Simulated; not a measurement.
**SrCd: mixing Sr and Mg on one sublattice**

Program: an electronic-structure code. Level of theory: DFT PBE, scalar-relativistic, plane waves, PAW. These are calculated values, not measurements.

**1. The starting structure**

The structure is cubic, space group Pm-3m (No. 221). Conventional cell: a = 4.072 Å, b = 4.072 Å, c = 4.072 Å, α = 90.00°, β = 90.00°, γ = 90.00°. Sr (site symmetry m-3m) has 8 Cd at 3.53 Å as nearest neighbours. Cd (site symmetry m-3m) has 8 Sr at 3.53 Å as nearest neighbours.

As a file:

```cif
data_structure
_symmetry_space_group_name_H-M 'P 1'
_symmetry_Int_Tables_number 1
_cell_length_a 4.0722
_cell_length_b 4.0722
_cell_length_c 4.0722
_cell_angle_alpha 90.000
_cell_angle_beta 90.000
_cell_angle_gamma 90.000
_cell_volume 67.53
loop_
_atom_site_label
_atom_site_type_symbol
_atom_site_fract_x
_atom_site_fract_y
_atom_site_fract_z
_atom_site_occupancy
Sr1 Sr 0.50000 0.50000 0.50000 1
Cd1 Cd 0.00000 0.00000 0.00000 1
```

This cell was relaxed beforehand with the same method: volume 33.76 Å³/atom, gap on the mesh none (metal).

The other end member, MgCd, comes from an earlier run at this level (2 atoms, E(σ→0) -10178.4420 eV, gap none (metal)).

**2. A common cell for all compositions**

The supercell (-1 1 1; 1 -1 1; 1 1 -1, in the relaxed cell's vectors) has 8 atoms and 4 Sr sites. Mesh and smearing are the same for all, so that energies can be compared.

**3. End member SrCd in the supercell**

input.yaml reads:

```yaml
crystal:
  lattice:
    - [-4.0721501896, 4.0721501896, 4.0721501896]
    - [4.0721501896, -4.0721501896, 4.0721501896]
    - [4.0721501896, 4.0721501896, -4.0721501896]
  atoms:
    - { symbol: Sr, position: [0.5, 0.5, 0.5] }
    - { symbol: Sr, position: [0.0, 0.0, 0.5] }
    - { symbol: Sr, position: [0.0, 0.5, 0.0] }
    - { symbol: Sr, position: [0.5, 0.0, 0.0] }
    - { symbol: Cd, position: [0.5, 0.0, 0.5] }
    - { symbol: Cd, position: [0.0, 0.5, 0.5] }
    - { symbol: Cd, position: [0.0, 0.0, 0.0] }
    - { symbol: Cd, position: [0.5, 0.5, 0.0] }
basis:
  ecutwfc: 420
kpoints:
  mp_grid: { grid: [8, 8, 8] }
hamiltonian:
  xc: pbe
scf:
  occupations: { method: gaussian, width: 0.1 }
output:
  forces: true
  stress: true
  eigenvalues: true
relax:
  adjacent_minimum: "off"
  f_tol: 0.015
  max_steps: 60
  cell: { stress_tol: 0.15 }
```

On the command line:

```console
dft run input.yaml --threads 1 --pin off --max-ram 2560MiB --backend cpu --events-out ev --progress --plain --runs-dir out
```

**Question.** How long does this run take on 1 thread of Arm Neoverse V1, shared host, and how much memory does it need?

About 64 s, with a peak of 0.69 GiB.
